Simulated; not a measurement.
# TiMo3: one candidate of a structure search, part 3 of 3

Where does this trial cell of TiMo3 go when cell and atoms are let free?

DFT PBE, scalar-relativistic, plane waves, PAW. Earlier steps stand in the parts before.

## (7) Changing settings: xc r2scan, occupations.method tetrahedron_uncorrected, ecutwfc left out, width left out

File input.yaml:

```yaml
crystal:
  lattice:
    - [-2.5994710551, 2.5994710551, 2.5994710551]
    - [2.5994710551, -2.5994710551, 2.5994710551]
    - [2.5994710551, 2.5994710551, -2.5994710551]
  atoms:
    - { symbol: Ti, position: [0.0, 0.0, 0.0] }
    - { symbol: Mo, position: [0.0, 0.5, 0.5] }
    - { symbol: Mo, position: [0.5, 0.0, 0.5] }
    - { symbol: Mo, position: [0.5, 0.5, 0.0] }
kpoints:
  mp_grid: { grid: [12, 12, 12] }
hamiltonian:
  xc: r2scan
scf:
  occupations: { method: tetrahedron_uncorrected }
output:
  forces: true
  eigenvalues: true
  stress: true
```

The run is started by

```
> dft run input.yaml --threads 1 --pin off --max-ram 2560MiB --backend cpu --events-out ev --progress --plain --runs-dir out
```

What it wrote, cut to the lines that bear on the results:

```text
Warning: RAYON_NUM_THREADS=1 ignored (pool sized by the plan → 1); use --threads N
[...]
Pseudopotentials: kind: paw
Pseudopotential: Ti, paw, valence charge 12, recommended cutoff 500 eV (meta_gga), Ti.paw
Pseudopotential: Mo, paw, valence charge 14, recommended cutoff 500 eV (meta_gga), Mo.paw
Functional definition: r2SCAN
[...]
Crystal: 4 atoms, lattice volume = 70.261 Å³
[...]
--- Forces (eV/Å), atoms counted from 1 ---
  atom   1  Ti    -0.00000000     0.00000000     0.00000000
  atom   2  Mo     0.00000000    -0.00000000    -0.00000000
  atom   3  Mo     0.00000000    -0.00000000    -0.00000000
  atom   4  Mo     0.00000000    -0.00000000     0.00000000
[...]
--- Stress (GPa, compression-positive) ---
       -2.156011       0.000000      -0.000000
        0.000000      -2.156011      -0.000000
       -0.000000       0.000000      -2.156011
  P = ⅓ Tr σ = -2.1560 GPa (-21.560 kbar)
--- Band table (eV; the first three rows and the last of 72) ---
[...]
```

Wall time 25 s (1 thread of Arm Neoverse V1, shared host); peak memory 0.65 GiB.

| run | ending | energy change | pressure (GPa) | gap (eV) | force (eV/Å) | cycles | time |
| --- | --- | --- | --- | --- | --- | --- | --- |
| step 6 | converged | - | 0.0 | 0.00 | 0.00 | - | 41 s |
| variant | converged | not comparable | -2.2 | 0.00 | 0.00 | 8 | 25 s |

Total energies don't compare across a change of functional; the pressure goes from 0.0 to -2.2 GPa. The smearing and cutoff changed too.

## (8) Results

This closing draws on all 3 parts. Changes of volume or cell count from the first structure of part 1.

| quantity | value |
| --- | --- |
| symmetry at the end (tolerance 0.05 Å) | space group Im-3m (No. 229) |
| conventional cell | a = 5.199 Å, b = 5.199 Å, c = 5.199 Å, α = 90.00°, β = 90.00°, γ = 90.00° |
| volume | 17.57 Å³/atom |
| energy over the elements | +0.96 eV/atom |
| gap on the mesh | none (metal) |

The space group Im-3m (No. 229) is kept, and the volume per atom shrinks by 9.1 % from the first guess. The formation energy is positive, so the separate elements lie lower. No finished test with a distortion of lower symmetry is shown, so the end may be a saddle point. Other magnetic orders were not searched.
